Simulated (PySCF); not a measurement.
# F2GeH4Si: core binding energies at several levels of theory, part 2 of 2

PySCF 2.14.0. Atoms count from 0. The steps go on from the part before.

## Step 8: X-ray photoelectron lines: SCAN, X2C

Job settings and geometry (Å):

```
{"job": {"kind": "xps", "basis": "pcX-1"}, "charge": 0, "multiplicity": 1}
F     -1.639467     1.306671    -1.000112
Ge    -1.122255     0.034956     0.066193
F     -1.710183    -1.417595    -0.685286
Si     1.258483    -0.027497     0.052433
H     -1.924064     0.203081     1.366630
H      1.711513    -1.178300     0.886590
H      1.771829     1.253260     0.619331
H      1.709510    -0.193472    -1.358069
```

Level: delta-SCF UKS SCAN, pcX-1 on the ionised atom, pcseg-1 elsewhere, spin-free X2C.

Standard output:

```text
ground state, core basis on atom 0 (F), 103 functions
  cycle   1  E = -2586.11379945  |g| = 8.43e-01
  cycle   2  E = -2585.59006035  |g| = 1.96e+00
  cycle   3  E = -2586.22724681  |g| = 7.55e-02
  cycle   4  E = -2586.22771014  |g| = 8.02e-02
  cycle   5  E = -2586.22869612  |g| = 2.21e-02
  cycle   6  E = -2586.22877920  |g| = 8.20e-03
  cycle   7  E = -2586.22879137  |g| = 5.76e-04
  cycle   8  E = -2586.22879291  |g| = 1.26e-04
  E(ground) = -2586.38269299 Eh
hole in F 1s of atom 0
  cycle   1  E = -2559.90893344  |g| = 2.58e+00
  cycle   2  E = -2559.84088058  |g| = 2.11e+00
  cycle   3  E = -2560.74803944  |g| = 3.92e-01
  cycle   4  E = -2560.71863955  |g| = 4.84e-01
  cycle   5  E = -2560.80074815  |g| = 5.07e-02
  cycle   6  E = -2560.80193942  |g| = 1.55e-02
  cycle   7  E = -2560.80212682  |g| = 2.68e-03
  cycle   8  E = -2560.80213123  |g| = 7.65e-04
  cycle   9  E = -2560.80213276  |g| = 2.27e-04
  E(ion) = -2560.96316961 Eh   <S^2> = 0.7566   hole on atom = 1.000   binding energy = 691.700 eV
ground state, core basis on atom 3 (Si), 115 functions
  cycle   1  E = -2586.32509031  |g| = 1.83e-01
  cycle   2  E = -2586.32456640  |g| = 7.56e-02
  cycle   3  E = -2586.32357595  |g| = 1.05e-01
  cycle   4  E = -2586.32541149  |g| = 7.92e-03
  cycle   5  E = -2586.32541741  |g| = 3.93e-03
  cycle   6  E = -2586.32542132  |g| = 2.07e-04
  E(ground) = -2586.43484315 Eh
hole in Si 1s of atom 3
  cycle   1  E = -2517.36943637  |g| = 4.35e+00
  cycle   2  E = -2517.59876925  |g| = 2.05e+00
  cycle   3  E = -2518.11669994  |g| = 7.58e-01
  cycle   4  E = -2518.34989331  |g| = 4.73e-01
  cycle   5  E = -2518.42101581  |g| = 1.53e-01
  cycle   6  E = -2518.43195459  |g| = 2.18e-02
  cycle   7  E = -2518.43227107  |g| = 3.44e-03
  cycle   8  E = -2518.43227694  |g| = 2.03e-03
  cycle   9  E = -2518.43228063  |g| = 1.08e-03
  cycle  10  E = -2518.43228112  |g| = 2.23e-04
  E(ion) = -2518.55071065 Eh   <S^2> = 0.7525   hole on atom = 1.000   binding energy = 1847.221 eV
hole in Si 2p of atom 3
  cycle   1  E = -2582.02358886  |g| = 1.22e+00
  cycle   2  E = -2581.93629574  |g| = 1.05e+00
  cycle   3  E = -2582.30117512  |g| = 3.33e-01
  cycle   4  E = -2582.34121773  |g| = 1.63e-01
  cycle   5  E = -2582.34900012  |g| = 4.10e-02
  cycle   6  E = -2582.35012852  |g| = 3.37e-03
  cycle   7  E = -2582.35013858  |g| = 1.19e-03
  cycle   8  E = -2582.35013620  |g| = 3.08e-04
  E(ion) = -2582.47233745 Eh   <S^2> = 0.7530   hole on atom = 1.002   binding energy = 107.825 eV
  2p3/2 = 107.596 eV   2p1/2 = 108.216 eV
```

Run time: 8.4 s. Hardware: 1 thread of Arm Neoverse V1, shared host; peak memory 0.5 GiB.

Binding energies by hole, beside the orbital energy of the ground state; the difference holds orbital relaxation and, for a density functional, its self-interaction error:

```
       hole  stands for                environment  ΔSCF (eV; 2p as the shell's mean)  −ε (eV)   ⟨S²⟩
  F1s on F0      F0, F2      fluorine bonded to Ge                             691.70    665.7  0.757
Si1s on Si3         Si3  silicon bonded to Ge, 3 H                            1847.22   1794.2  0.752
Si2p on Si3         Si3  silicon bonded to Ge, 3 H                             107.80     97.1  0.753
```

Each hole run stands for the others of its class of like atoms.

With the spin-orbit splitting: Si3 2p3/2 107.60, 2p1/2 108.22 eV. The table gives each 2p level as the mean over the whole 2p shell (two parts 2p3/2, one part 2p1/2), which differs a little from the single hole in the log.

## Step 9: X-ray photoelectron lines: SCAN, X2C

Settings changed since step 8:

```diff
@@ -1,2 +1,2 @@
-{"job": {"kind": "xps", "basis": "pcX-1"}, "charge": 0, "multiplicity": 1}
+{"job": {"kind": "xps", "basis": "def2-TZVP"}, "charge": 0, "multiplicity": 1}
 F     -1.639467     1.306671    -1.000112
```

With the program's defaults for keys left out, this is: delta-SCF UKS SCAN, def2-TZVP on the ionised atom, pcseg-1 elsewhere, spin-free X2C.

Standard output:

```text
ground state, core basis on atom 0 (F), 110 functions
  cycle   1  E = -2586.16911654  |g| = 8.44e-01
  cycle   2  E = -2585.59871125  |g| = 2.03e+00
  cycle   3  E = -2586.28602087  |g| = 9.02e-02
  cycle   4  E = -2586.28600257  |g| = 1.10e-01
  cycle   5  E = -2586.28792611  |g| = 2.04e-02
  cycle   6  E = -2586.28801359  |g| = 5.64e-03
  cycle   7  E = -2586.28802623  |g| = 5.37e-04
  cycle   8  E = -2586.28801877  |g| = 1.35e-04
  E(ground) = -2586.44164791 Eh
hole in F 1s of atom 0
  cycle   1  E = -2559.95711844  |g| = 2.46e+00
  cycle   2  E = -2559.92562531  |g| = 1.86e+00
  cycle   3  E = -2560.77077481  |g| = 4.34e-01
  cycle   4  E = -2560.76181250  |g| = 4.68e-01
  cycle   5  E = -2560.83796375  |g| = 5.78e-02
  cycle   6  E = -2560.83942686  |g| = 1.61e-02
  cycle   7  E = -2560.83962012  |g| = 2.58e-03
  cycle   8  E = -2560.83962406  |g| = 8.35e-04
  cycle   9  E = -2560.83962430  |g| = 2.17e-04
  E(ion) = -2561.00080449 Eh   <S^2> = 0.7563   hole on atom = 1.000   binding energy = 692.281 eV
ground state, core basis on atom 3 (Si), 112 functions
  cycle   1  E = -2586.27073126  |g| = 1.01e-01
  cycle   2  E = -2586.26663233  |g| = 1.83e-01
  cycle   3  E = -2586.27209563  |g| = 1.66e-02
  cycle   4  E = -2586.27213533  |g| = 5.17e-03
  cycle   5  E = -2586.27213644  |g| = 7.71e-04
  cycle   6  E = -2586.27213822  |g| = 2.47e-04
  E(ground) = -2586.38236461 Eh
hole in Si 1s of atom 3
  cycle   1  E = -2517.29556868  |g| = 2.95e+00
  cycle   2  E = -2517.47108515  |g| = 1.63e+00
  cycle   3  E = -2517.98797365  |g| = 6.60e-01
  cycle   4  E = -2518.20320868  |g| = 3.22e-01
  cycle   5  E = -2518.23065553  |g| = 1.16e-01
  cycle   6  E = -2518.23779952  |g| = 7.96e-03
  cycle   7  E = -2518.23783474  |g| = 2.92e-03
  cycle   8  E = -2518.23783967  |g| = 1.03e-03
  cycle   9  E = -2518.23784024  |g| = 8.50e-04
  cycle  10  E = -2518.23784120  |g| = 2.72e-04
  E(ion) = -2518.35668404 Eh   <S^2> = 0.7524   hole on atom = 1.000   binding energy = 1851.073 eV
hole in Si 2p of atom 3
  cycle   1  E = -2581.96790242  |g| = 1.18e+00
  cycle   2  E = -2581.87368098  |g| = 9.69e-01
  cycle   3  E = -2582.22828925  |g| = 3.69e-01
  cycle   4  E = -2582.28166600  |g| = 1.48e-01
  cycle   5  E = -2582.28836190  |g| = 3.92e-02
  cycle   6  E = -2582.28939271  |g| = 3.81e-03
  cycle   7  E = -2582.28939882  |g| = 1.13e-03
  cycle   8  E = -2582.28939904  |g| = 3.85e-04
  E(ion) = -2582.41328986 Eh   <S^2> = 0.7527   hole on atom = 1.003   binding energy = 108.004 eV
  2p3/2 = 107.782 eV   2p1/2 = 108.393 eV
```

Wall time 9.5 s (1 thread of Arm Neoverse V1, shared host); peak memory 0.5 GiB.

Binding energies by hole, beside the orbital energy of the ground state; the difference holds orbital relaxation and, for a density functional, its self-interaction error:

```
       hole  stands for                environment  ΔSCF (eV; 2p as the shell's mean)  −ε (eV)   ⟨S²⟩
  F1s on F0      F0, F2      fluorine bonded to Ge                             692.28    666.1  0.756
Si1s on Si3         Si3  silicon bonded to Ge, 3 H                            1851.07   1795.2  0.752
Si2p on Si3         Si3  silicon bonded to Ge, 3 H                             107.99     97.2  0.753
```

Each hole run stands for the others of its class of like atoms.

With the spin-orbit splitting: Si3 2p3/2 107.78, 2p1/2 108.39 eV. The table gives each 2p level as the mean over the whole 2p shell (two parts 2p3/2, one part 2p1/2), which differs a little from the single hole in the log.

## Step 10: X-ray photoelectron lines: SCAN, non-relativistic

Settings changed since step 9:

```diff
@@ -1,2 +1,2 @@
-{"job": {"kind": "xps", "basis": "def2-TZVP"}, "charge": 0, "multiplicity": 1}
+{"job": {"kind": "xps", "x2c": false}, "charge": 0, "multiplicity": 1}
 F     -1.639467     1.306671    -1.000112
```

Method: delta-SCF UKS SCAN, pcX-2 on the ionised atom, pcseg-1 elsewhere, non-relativistic.

Standard output:

```text
ground state, core basis on atom 0 (F), 124 functions
  cycle   1  E = -2568.22323286  |g| = 8.70e-01
  cycle   2  E = -2567.65339290  |g| = 2.05e+00
  cycle   3  E = -2568.34545205  |g| = 1.04e-01
  cycle   4  E = -2568.34620827  |g| = 1.07e-01
  cycle   5  E = -2568.34791698  |g| = 2.65e-02
  cycle   6  E = -2568.34803873  |g| = 8.57e-03
  cycle   7  E = -2568.34805740  |g| = 8.09e-04
  cycle   8  E = -2568.34805912  |g| = 1.73e-04
  E(ground) = -2568.50024483 Eh
hole in F 1s of atom 0
  cycle   1  E = -2542.04278259  |g| = 2.58e+00
  cycle   2  E = -2541.98470069  |g| = 2.14e+00
  cycle   3  E = -2542.90122159  |g| = 3.79e-01
  cycle   4  E = -2542.87022466  |g| = 4.74e-01
  cycle   5  E = -2542.94878215  |g| = 5.09e-02
  cycle   6  E = -2542.94985465  |g| = 1.86e-02
  cycle   7  E = -2542.95011669  |g| = 2.89e-03
  cycle   8  E = -2542.95012159  |g| = 8.80e-04
  cycle   9  E = -2542.95012015  |g| = 2.56e-04
  E(ion) = -2543.10962853 Eh   <S^2> = 0.7570   hole on atom = 1.000   binding energy = 690.914 eV
ground state, core basis on atom 3 (Si), 135 functions
  cycle   1  E = -2568.34053087  |g| = 9.40e-02
  cycle   2  E = -2568.33663902  |g| = 1.78e-01
  cycle   3  E = -2568.34181111  |g| = 9.56e-03
  cycle   4  E = -2568.34182080  |g| = 7.05e-03
  cycle   5  E = -2568.34182640  |g| = 1.18e-03
  cycle   6  E = -2568.34183096  |g| = 2.05e-04
  E(ground) = -2568.45076510 Eh
hole in Si 1s of atom 3
  cycle   1  E = -2499.55456217  |g| = 4.32e+00
  cycle   2  E = -2499.76096537  |g| = 2.06e+00
  cycle   3  E = -2500.29254245  |g| = 7.68e-01
  cycle   4  E = -2500.52892245  |g| = 4.77e-01
  cycle   5  E = -2500.59986565  |g| = 1.57e-01
  cycle   6  E = -2500.61092799  |g| = 2.15e-02
  cycle   7  E = -2500.61118827  |g| = 4.29e-03
  cycle   8  E = -2500.61119900  |g| = 2.11e-03
  cycle   9  E = -2500.61120132  |g| = 1.09e-03
  cycle  10  E = -2500.61119979  |g| = 3.42e-04
  E(ion) = -2500.72764359 Eh   <S^2> = 0.7526   hole on atom = 1.000   binding energy = 1842.840 eV
hole in Si 2p of atom 3
  cycle   1  E = -2564.04299221  |g| = 1.22e+00
  cycle   2  E = -2563.95082243  |g| = 1.05e+00
  cycle   3  E = -2564.32008509  |g| = 3.37e-01
  cycle   4  E = -2564.36004024  |g| = 1.67e-01
  cycle   5  E = -2564.36817554  |g| = 4.21e-02
  cycle   6  E = -2564.36928286  |g| = 4.77e-03
  cycle   7  E = -2564.36929629  |g| = 1.54e-03
  cycle   8  E = -2564.36929496  |g| = 4.11e-04
  E(ion) = -2564.49082325 Eh   <S^2> = 0.7530   hole on atom = 1.002   binding energy = 107.756 eV
  2p3/2 = 107.531 eV   2p1/2 = 108.147 eV
```

It took 9.9 s on 1 thread of Arm Neoverse V1, shared host; peak memory 0.5 GiB.

Binding energies by hole, beside the orbital energy of the ground state; the difference holds orbital relaxation and, for a density functional, its self-interaction error:

| hole | stands for | environment | ΔSCF (eV; 2p as the shell's mean) | −ε (eV) | ⟨S²⟩ |
| --- | --- | --- | --- | --- | --- |
| F1s on F0 | F0, F2 | fluorine bonded to Ge | 690.91 | 665.4 | 0.757 |
| Si1s on Si3 | Si3 | silicon bonded to Ge, 3 H | 1842.84 | 1790.0 | 0.753 |
| Si2p on Si3 | Si3 | silicon bonded to Ge, 3 H | 107.74 | 97.1 | 0.753 |

Each hole run stands for the others of its class of like atoms.

With the spin-orbit splitting: Si3 2p3/2 107.53, 2p1/2 108.15 eV. The table gives each 2p level as the mean over the whole 2p shell (two parts 2p3/2, one part 2p1/2), which differs a little from the single hole in the log.

## Step 11: Outcome

What follows sums up all 2 parts.

| quantity | value |
| --- | --- |
| point group | Cs |
| rotational constants (main isotopes) | 5.19, 2.48, 1.98 GHz |
| F1s binding energies, SCAN/pcX-2 | F0 691.51 eV |
| Si1s binding energies, SCAN/pcX-2 | Si3 1847.21 eV |
| Si2p binding energies, SCAN/pcX-2 | Si3 107.71 eV |
| F1s binding energies, B3LYP/pcX-2 | F0 691.21 eV |
| Si1s binding energies, B3LYP/pcX-2 | Si3 1845.85 eV |
| Si2p binding energies, B3LYP/pcX-2 | Si3 107.67 eV |
| F1s binding energies, PBE0/pcX-2 | F0 690.60 eV |
| Si1s binding energies, PBE0/pcX-2 | Si3 1845.02 eV |
| Si2p binding energies, PBE0/pcX-2 | Si3 107.35 eV |
| F1s binding energies, PBE/pcX-2 | F0 690.34 eV |
| Si1s binding energies, PBE/pcX-2 | Si3 1843.82 eV |
| Si2p binding energies, PBE/pcX-2 | Si3 106.96 eV |
| F1s binding energies, HF/pcX-2 | F0 690.73 eV |
| Si1s binding energies, HF/pcX-2 | Si3 1848.21 eV |
| Si2p binding energies, HF/pcX-2 | Si3 107.28 eV |
| F1s binding energies, SCAN/pcX-1 | F0 691.70 eV |
| Si1s binding energies, SCAN/pcX-1 | Si3 1847.22 eV |
| Si2p binding energies, SCAN/pcX-1 | Si3 107.80 eV |
| F1s binding energies, SCAN/def2-TZVP | F0 692.28 eV |
| Si1s binding energies, SCAN/def2-TZVP | Si3 1851.07 eV |
| Si2p binding energies, SCAN/def2-TZVP | Si3 107.99 eV |
| F1s binding energies, SCAN/pcX-2, non-relativistic | F0 690.91 eV |
| Si1s binding energies, SCAN/pcX-2, non-relativistic | Si3 1842.84 eV |
| Si2p binding energies, SCAN/pcX-2, non-relativistic | Si3 107.74 eV |

**Reading.** Single values in the summary come from the first sound run of each kind (SCAN/pcX-2), which need not be the best level. The start of the PBE0/def2-SVP relaxation was shaken at random by about 0.01 Å, so part of the energy gained, and of the first lengths quoted, undoes that. Over 5 steps the energy fell by 0.243 eV; of the close pairs, Si3–H5 changed most, 1.450 to 1.492 Å. No frequency check was run at this level, so the end point may be a saddle.
